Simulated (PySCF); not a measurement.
# C₂H₈N₂Si: core binding energies at several levels of theory, part 3 of 4

PySCF 2.14.0. Atoms count from 0.

### 7 X-ray photoelectron lines: HF, X2C

What the job is given:

```
{"job": {"kind": "xps", "xc": "HF"}, "charge": 0, "multiplicity": 1}
C      2.502453     0.090375    -0.045361
C      1.093421    -0.372179     0.136313
N      0.107429     0.133773    -0.474636
Si    -1.552158    -0.414453    -0.275216
N     -2.657926     0.823945     0.190343
H      3.130784    -0.739855    -0.409721
H      2.930590     0.406103     0.920555
H      2.541539     0.923025    -0.760009
H      0.975750    -1.212831     0.862896
H     -1.983039    -0.929943    -1.605537
H     -1.610229    -1.485043     0.776615
H     -2.621566     1.183871     1.137922
H     -2.850945     1.575659    -0.463147
```

Method: delta-SCF UKS HF, pcX-2 on the ionised atom, pcseg-1 elsewhere, spin-free X2C.

The log of the run:

```text
ground state, core basis on atom 0 (C), 145 functions
  cycle   1  E = -478.76271193  |g| = 4.89e-01
  cycle   2  E = -478.82409320  |g| = 2.67e-01
  cycle   3  E = -478.83970138  |g| = 7.55e-02
  cycle   4  E = -478.84169278  |g| = 1.80e-02
  cycle   5  E = -478.84182252  |g| = 6.50e-03
  cycle   6  E = -478.84184815  |g| = 3.10e-03
  cycle   7  E = -478.84185477  |g| = 1.02e-03
  cycle   8  E = -478.84185552  |g| = 3.04e-04
  E(ground) = -478.84185552 Eh
hole in C 1s of atom 0
  cycle   1  E = -467.60587088  |g| = 1.49e+00
  cycle   2  E = -467.96710953  |g| = 7.43e-01
  cycle   3  E = -468.14655789  |g| = 1.16e-01
  cycle   4  E = -468.15187540  |g| = 4.54e-02
  cycle   5  E = -468.15289751  |g| = 1.67e-02
  cycle   6  E = -468.15341685  |g| = 8.95e-03
  cycle   7  E = -468.15361654  |g| = 3.12e-03
  cycle   8  E = -468.15363869  |g| = 1.80e-03
  cycle   9  E = -468.15364847  |g| = 1.48e-03
  cycle  10  E = -468.15365619  |g| = 1.42e-03
  cycle  11  E = -468.15366280  |g| = 1.41e-03
  cycle  12  E = -468.15366678  |g| = 1.42e-03
  cycle  13  E = -468.15365017  |g| = 1.41e-03
  cycle  14  E = -468.15328232  |g| = 2.60e-03
  cycle  15  E = -468.15346630  |g| = 1.69e-03
  cycle  16  E = -468.15355348  |g| = 2.28e-03
  cycle  17  E = -468.15383015  |g| = 3.40e-03
  cycle  18  E = -468.15350143  |g| = 3.58e-03
  cycle  19  E = -468.15372198  |g| = 4.96e-03
  cycle  20  E = -468.15373856  |g| = 4.64e-03
  cycle  21  E = -468.15375123  |g| = 4.42e-03
  cycle  22  E = -468.15371035  |g| = 4.14e-03
  cycle  23  E = -468.15370470  |g| = 3.30e-03
  cycle  24  E = -468.15368402  |g| = 3.24e-03
  cycle  25  E = -468.15371181  |g| = 6.89e-03
  cycle  26  E = -468.15350479  |g| = 6.60e-03
  cycle  27  E = -468.15276215  |g| = 4.16e-03
  cycle  28  E = -468.15366322  |g| = 2.37e-03
  cycle  29  E = -468.15379519  |g| = 3.23e-03
  cycle  30  E = -468.15379488  |g| = 3.24e-03
  cycle  31  E = -468.15380191  |g| = 3.26e-03
  cycle  32  E = -468.15379060  |g| = 3.21e-03
  cycle  33  E = -468.15386402  |g| = 3.42e-03
  cycle  34  E = -468.15389112  |g| = 3.50e-03
  cycle  35  E = -468.15385632  |g| = 2.82e-03
  cycle  36  E = -468.15379040  |g| = 2.57e-03
  cycle  37  E = -468.15359192  |g| = 1.47e-03
  cycle  38  E = -468.15387827  |g| = 2.00e-03
  cycle  39  E = -468.15352256  |g| = 2.11e-03
  cycle  40  E = -468.15263582  |g| = 1.30e-02
  cycle  41  E = -468.15265652  |g| = 1.33e-02
  cycle  42  E = -468.15286446  |g| = 1.20e-02
  cycle  43  E = -468.15389513  |g| = 1.57e-03
  cycle  44  E = -468.15396259  |g| = 1.60e-03
  cycle  45  E = -468.15397280  |g| = 8.76e-04
  cycle  46  E = -468.15398941  |g| = 3.16e-05
  E(ion) = -468.15398941 Eh   <S^2> = 0.8501   hole on atom = 1.000   binding energy = 290.832 eV
ground state, core basis on atom 1 (C), 145 functions
  cycle   1  E = -478.84649806  |g| = 2.81e-02
  cycle   2  E = -478.84658581  |g| = 5.17e-03
  cycle   3  E = -478.84659139  |g| = 2.54e-03
  cycle   4  E = -478.84659281  |g| = 4.74e-04
  E(ground) = -478.84659281 Eh
hole in C 1s of atom 1
  cycle   1  E = -467.54614466  |g| = 1.49e+00
  cycle   2  E = -467.81144723  |g| = 9.39e-01
  cycle   3  E = -468.09474357  |g| = 1.82e-01
  cycle   4  E = -468.10954655  |g| = 6.53e-02
  cycle   5  E = -468.11223528  |g| = 2.91e-02
  cycle   6  E = -468.11448298  |g| = 2.43e-02
  cycle   7  E = -468.11661479  |g| = 2.29e-02
  cycle   8  E = -468.11871189  |g| = 2.19e-02
  cycle   9  E = -468.12422731  |g| = 1.33e-02
  cycle  10  E = -468.12528592  |g| = 3.91e-03
  cycle  11  E = -468.12521036  |g| = 4.12e-03
  cycle  12  E = -468.12527143  |g| = 2.81e-03
  cycle  13  E = -468.12530333  |g| = 8.76e-04
  cycle  14  E = -468.12530626  |g| = 4.73e-04
  E(ion) = -468.12530626 Eh   <S^2> = 1.1849   hole on atom = 1.000   binding energy = 291.741 eV
ground state, core basis on atom 2 (N), 145 functions
  cycle   1  E = -478.85816546  |g| = 3.40e-02
  cycle   2  E = -478.85828525  |g| = 1.07e-02
  cycle   3  E = -478.85830402  |g| = 5.70e-03
  cycle   4  E = -478.85831098  |g| = 5.21e-04
  cycle   5  E = -478.85831112  |g| = 2.15e-04
  E(ground) = -478.85831112 Eh
hole in N 1s of atom 2
  cycle   1  E = -463.31879669  |g| = 1.84e+00
  cycle   2  E = -463.67871155  |g| = 1.14e+00
  cycle   3  E = -464.03146151  |g| = 1.36e-01
  cycle   4  E = -464.03893460  |g| = 3.57e-02
  cycle   5  E = -464.03987958  |g| = 1.86e-02
  cycle   6  E = -464.04057706  |g| = 9.77e-03
  cycle   7  E = -464.04083482  |g| = 6.00e-03
  cycle   8  E = -464.04094139  |g| = 3.68e-03
  cycle   9  E = -464.04099452  |g| = 1.29e-03
  cycle  10  E = -464.04100129  |g| = 3.80e-04
  E(ion) = -464.04100129 Eh   <S^2> = 0.8060   hole on atom = 1.000   binding energy = 403.200 eV
ground state, core basis on atom 3 (Si), 156 functions
  cycle   1  E = -478.91901131  |g| = 7.77e-02
  cycle   2  E = -478.91936323  |g| = 1.46e-02
  cycle   3  E = -478.91939423  |g| = 8.16e-03
  cycle   4  E = -478.91940847  |g| = 1.31e-03
  cycle   5  E = -478.91940906  |g| = 4.45e-04
  E(ground) = -478.91940906 Eh
hole in Si 1s of atom 3
  cycle   1  E = -409.97289896  |g| = 4.32e+00
  cycle   2  E = -410.90299006  |g| = 1.01e+00
  cycle   3  E = -411.00936193  |g| = 1.14e-01
  cycle   4  E = -411.01389712  |g| = 3.69e-02
  cycle   5  E = -411.01458150  |g| = 7.72e-03
  cycle   6  E = -411.01465354  |g| = 4.01e-03
  cycle   7  E = -411.01467481  |g| = 1.87e-03
  cycle   8  E = -411.01468168  |g| = 9.30e-04
  cycle   9  E = -411.01468357  |g| = 4.95e-04
  E(ion) = -411.01468357 Eh   <S^2> = 0.7542   hole on atom = 1.000   binding energy = 1847.782 eV
hole in Si 2p of atom 3
  cycle   1  E = -474.68843384  |g| = 1.21e+00
  cycle   2  E = -474.96474954  |g| = 4.14e-01
  cycle   3  E = -475.00191550  |g| = 4.95e-02
  cycle   4  E = -475.00313431  |g| = 2.15e-02
  cycle   5  E = -475.00344569  |g| = 7.42e-03
  cycle   6  E = -475.00353133  |g| = 4.48e-03
  cycle   7  E = -475.00356510  |g| = 2.09e-03
  cycle   8  E = -475.00357489  |g| = 1.10e-03
  cycle   9  E = -475.00357847  |g| = 6.55e-04
  cycle  10  E = -475.00358004  |g| = 4.39e-04
  E(ion) = -475.00358004 Eh   <S^2> = 0.7588   hole on atom = 1.002   binding energy = 106.555 eV
  2p3/2 = 106.364 eV   2p1/2 = 106.958 eV
ground state, core basis on atom 4 (N), 145 functions
  cycle   1  E = -478.85604718  |g| = 3.05e-02
  cycle   2  E = -478.85615069  |g| = 4.91e-03
  cycle   3  E = -478.85615692  |g| = 2.45e-03
  cycle   4  E = -478.85615833  |g| = 5.23e-04
  cycle   5  E = -478.85615848  |g| = 1.65e-04
  E(ground) = -478.85615848 Eh
hole in N 1s of atom 4
  cycle   1  E = -463.31468904  |g| = 1.84e+00
  cycle   2  E = -463.74816658  |g| = 9.82e-01
  cycle   3  E = -463.99854736  |g| = 1.02e-01
  cycle   4  E = -464.00221589  |g| = 2.10e-02
  cycle   5  E = -464.00273878  |g| = 1.19e-02
  cycle   6  E = -464.00292090  |g| = 5.72e-03
  cycle   7  E = -464.00296346  |g| = 1.94e-03
  cycle   8  E = -464.00296877  |g| = 8.52e-04
  cycle   9  E = -464.00296951  |g| = 2.62e-04
  E(ion) = -464.00296951 Eh   <S^2> = 0.7749   hole on atom = 1.000   binding energy = 404.176 eV
```

Wall time 28 s (1 thread of Arm Neoverse V2, shared host); peak memory 0.65 GiB.

Binding energies by hole, beside the orbital energy of the ground state; the difference holds orbital relaxation and, for a density functional, its self-interaction error:

```
       hole  stands for                 environment  ΔSCF (eV; 2p as the shell's mean)  −ε (eV)   ⟨S²⟩
  C1s on C0          C0               methyl carbon                  290.83 (doubtful)    305.7  0.850
  C1s on C1          C1                  C=N carbon                  291.74 (doubtful)    307.5  1.185
  N1s on N2          N2              imine nitrogen                             403.20    422.9  0.806
Si1s on Si3         Si3  silicon bonded to 2 N, 2 H                            1847.78   1876.1  0.754
Si2p on Si3         Si3  silicon bonded to 2 N, 2 H                             106.56    115.1  0.759
  N1s on N4          N4  nitrogen bonded to Si, 2 H                             404.18    422.9  0.775
```

Doubtful: the ion did not converge, its hole moved, or its ⟨S²⟩ is well above 0.75.

With the spin-orbit splitting: Si3 2p3/2 106.36, 2p1/2 106.96 eV. The table gives each 2p level as the mean over the whole 2p shell (two parts 2p3/2, one part 2p1/2), which differs a little from the single hole in the log.

### 8 X-ray photoelectron lines: SCAN, X2C

Same as in step 7 but for these lines:

```diff
@@ -1,2 +1,2 @@
-{"job": {"kind": "xps", "xc": "HF"}, "charge": 0, "multiplicity": 1}
+{"job": {"kind": "xps", "basis": "pcX-1"}, "charge": 0, "multiplicity": 1}
 C      2.502453     0.090375    -0.045361
```

Level: delta-SCF UKS SCAN, pcX-1 on the ionised atom, pcseg-1 elsewhere, spin-free X2C.

The log of the run:

```text
ground state, core basis on atom 0 (C), 124 functions
  cycle   1  E = -480.43929049  |g| = 6.45e-01
  cycle   2  E = -480.22593772  |g| = 1.11e+00
  cycle   3  E = -480.52240396  |g| = 2.23e-01
  cycle   4  E = -480.53411926  |g| = 5.79e-02
  cycle   5  E = -480.53485982  |g| = 2.22e-02
  cycle   6  E = -480.53497153  |g| = 6.84e-03
  cycle   7  E = -480.53498324  |g| = 1.68e-03
  cycle   8  E = -480.53498390  |g| = 6.52e-04
  cycle   9  E = -480.53498308  |g| = 1.49e-04
  E(ground) = -480.57799877 Eh
hole in C 1s of atom 0
  cycle   1  E = -469.29157987  |g| = 1.50e+00
  cycle   2  E = -467.06494946  |g| = 2.35e+00
  cycle   3  E = -469.52300309  |g| = 7.80e-01
  cycle   4  E = -469.74498410  |g| = 4.72e-01
  cycle   5  E = -469.82823231  |g| = 2.04e-01
  cycle   6  E = -469.84403491  |g| = 8.42e-02
  cycle   7  E = -469.84739772  |g| = 1.14e-02
  cycle   8  E = -469.84748055  |g| = 4.84e-03
  cycle   9  E = -469.84749590  |g| = 2.00e-03
  cycle  10  E = -469.84750045  |g| = 1.13e-03
  cycle  11  E = -469.84750305  |g| = 5.96e-04
  cycle  12  E = -469.84750400  |g| = 3.63e-04
  E(ion) = -469.88926536 Eh   <S^2> = 0.7674   hole on atom = 1.000   binding energy = 290.855 eV
ground state, core basis on atom 1 (C), 124 functions
  cycle   1  E = -480.53464092  |g| = 4.69e-02
  cycle   2  E = -480.53406678  |g| = 6.69e-02
  cycle   3  E = -480.53504621  |g| = 1.75e-02
  cycle   4  E = -480.53511319  |g| = 5.74e-03
  cycle   5  E = -480.53512224  |g| = 9.77e-04
  cycle   6  E = -480.53512291  |g| = 3.09e-04
  E(ground) = -480.57799438 Eh
hole in C 1s of atom 1
  cycle   1  E = -469.23647013  |g| = 1.50e+00
  cycle   2  E = -466.83744723  |g| = 2.33e+00
  cycle   3  E = -469.33803117  |g| = 9.60e-01
  cycle   4  E = -469.72286923  |g| = 4.31e-01
  cycle   5  E = -469.75972219  |g| = 3.26e-01
  cycle   6  E = -469.80554143  |g| = 8.67e-02
  cycle   7  E = -469.80961189  |g| = 1.88e-02
  cycle   8  E = -469.80990870  |g| = 1.33e-02
  cycle   9  E = -469.81012371  |g| = 5.78e-03
  cycle  10  E = -469.81025554  |g| = 4.27e-03
  cycle  11  E = -469.81031495  |g| = 2.94e-03
  cycle  12  E = -469.81033467  |g| = 1.31e-03
  cycle  13  E = -469.81033618  |g| = 4.92e-04
  E(ion) = -469.85152258 Eh   <S^2> = 0.8550   hole on atom = 1.000   binding energy = 291.882 eV
ground state, core basis on atom 2 (N), 124 functions
  cycle   1  E = -480.53547768  |g| = 6.32e-02
  cycle   2  E = -480.53175082  |g| = 1.42e-01
  cycle   3  E = -480.53624609  |g| = 1.14e-02
  cycle   4  E = -480.53627452  |g| = 5.21e-03
  cycle   5  E = -480.53628084  |g| = 1.20e-03
  cycle   6  E = -480.53628182  |g| = 3.62e-04
  E(ground) = -480.57765350 Eh
hole in N 1s of atom 2
  cycle   1  E = -464.98223043  |g| = 1.86e+00
  cycle   2  E = -462.59132656  |g| = 2.43e+00
  cycle   3  E = -465.07723368  |g| = 1.10e+00
  cycle   4  E = -465.65993143  |g| = 3.13e-01
  cycle   5  E = -465.69086016  |g| = 1.36e-01
  cycle   6  E = -465.69831836  |g| = 3.47e-02
  cycle   7  E = -465.69902030  |g| = 6.87e-03
  cycle   8  E = -465.69904775  |g| = 3.18e-03
  cycle   9  E = -465.69905713  |g| = 1.50e-03
  cycle  10  E = -465.69905923  |g| = 7.71e-04
  cycle  11  E = -465.69905793  |g| = 3.36e-04
  E(ion) = -465.73978165 Eh   <S^2> = 0.7768   hole on atom = 1.000   binding energy = 403.759 eV
ground state, core basis on atom 3 (Si), 136 functions
  cycle   1  E = -480.63433950  |g| = 1.86e-01
  cycle   2  E = -480.63265430  |g| = 9.96e-02
  cycle   3  E = -480.63007072  |g| = 1.42e-01
  cycle   4  E = -480.63483785  |g| = 1.19e-02
  cycle   5  E = -480.63486081  |g| = 4.18e-03
  cycle   6  E = -480.63486601  |g| = 3.77e-04
  E(ground) = -480.63568574 Eh
hole in Si 1s of atom 3
  cycle   1  E = -411.70545557  |g| = 4.35e+00
  cycle   2  E = -411.82823785  |g| = 2.10e+00
  cycle   3  E = -412.36128517  |g| = 8.24e-01
  cycle   4  E = -412.68564996  |g| = 3.66e-01
  cycle   5  E = -412.73640372  |g| = 1.97e-01
  cycle   6  E = -412.75314474  |g| = 6.06e-02
  cycle   7  E = -412.75483447  |g| = 1.67e-02
  cycle   8  E = -412.75498941  |g| = 3.66e-03
  cycle   9  E = -412.75499454  |g| = 2.30e-03
  cycle  10  E = -412.75499668  |g| = 5.29e-04
  cycle  11  E = -412.75499659  |g| = 1.98e-04
  E(ion) = -412.76395533 Eh   <S^2> = 0.7522   hole on atom = 1.000   binding energy = 1846.884 eV
hole in Si 2p of atom 3
  cycle   1  E = -476.36498726  |g| = 1.23e+00
  cycle   2  E = -476.22602984  |g| = 1.10e+00
  cycle   3  E = -476.62089278  |g| = 3.30e-01
  cycle   4  E = -476.67572259  |g| = 1.27e-01
  cycle   5  E = -476.68098514  |g| = 7.32e-02
  cycle   6  E = -476.68320402  |g| = 2.54e-02
  cycle   7  E = -476.68354734  |g| = 2.86e-03
  cycle   8  E = -476.68355165  |g| = 1.78e-03
  cycle   9  E = -476.68355282  |g| = 4.36e-04
  E(ion) = -476.69493152 Eh   <S^2> = 0.7520   hole on atom = 1.003   binding energy = 107.233 eV
  2p3/2 = 107.042 eV   2p1/2 = 107.664 eV
ground state, core basis on atom 4 (N), 124 functions
  cycle   1  E = -480.53456580  |g| = 4.99e-02
  cycle   2  E = -480.53404381  |g| = 6.88e-02
  cycle   3  E = -480.53508613  |g| = 1.14e-02
  cycle   4  E = -480.53510660  |g| = 6.27e-03
  cycle   5  E = -480.53511304  |g| = 2.79e-03
  cycle   6  E = -480.53511674  |g| = 4.20e-04
  E(ground) = -480.57600263 Eh
hole in N 1s of atom 4
  cycle   1  E = -464.97631443  |g| = 1.85e+00
  cycle   2  E = -463.01752958  |g| = 2.35e+00
  cycle   3  E = -465.30983649  |g| = 8.45e-01
  cycle   4  E = -465.54727019  |g| = 4.85e-01
  cycle   5  E = -465.63273997  |g| = 2.62e-01
  cycle   6  E = -465.66428474  |g| = 7.07e-02
  cycle   7  E = -465.66692462  |g| = 1.32e-02
  cycle   8  E = -465.66701766  |g| = 3.65e-03
  cycle   9  E = -465.66702490  |g| = 1.64e-03
  cycle  10  E = -465.66702640  |g| = 5.51e-04
  cycle  11  E = -465.66702657  |g| = 2.11e-04
  E(ion) = -465.70714312 Eh   <S^2> = 0.7638   hole on atom = 1.000   binding energy = 404.602 eV
```

Run time: 26 s. Hardware: 1 thread of Arm Neoverse V2, shared host; peak memory 0.56 GiB.

Binding energies by hole, beside the orbital energy of the ground state; the difference holds orbital relaxation and, for a density functional, its self-interaction error:

```
       hole  stands for                 environment  ΔSCF (eV; 2p as the shell's mean)  −ε (eV)   ⟨S²⟩
  C1s on C0          C0               methyl carbon                             290.86    273.6  0.767
  C1s on C1          C1                  C=N carbon                  291.88 (doubtful)    275.1  0.855
  N1s on N2          N2              imine nitrogen                             403.76    385.1  0.777
Si1s on Si3         Si3  silicon bonded to 2 N, 2 H                            1846.88   1793.5  0.752
Si2p on Si3         Si3  silicon bonded to 2 N, 2 H                             107.25     96.3  0.752
  N1s on N4          N4  nitrogen bonded to Si, 2 H                             404.60    385.2  0.764
```

Doubtful: the ion did not converge, its hole moved, or its ⟨S²⟩ is well above 0.75.

With the spin-orbit splitting: Si3 2p3/2 107.04, 2p1/2 107.66 eV. The table gives each 2p level as the mean over the whole 2p shell (two parts 2p3/2, one part 2p1/2), which differs a little from the single hole in the log.

(Continued in part 4 of 4.)
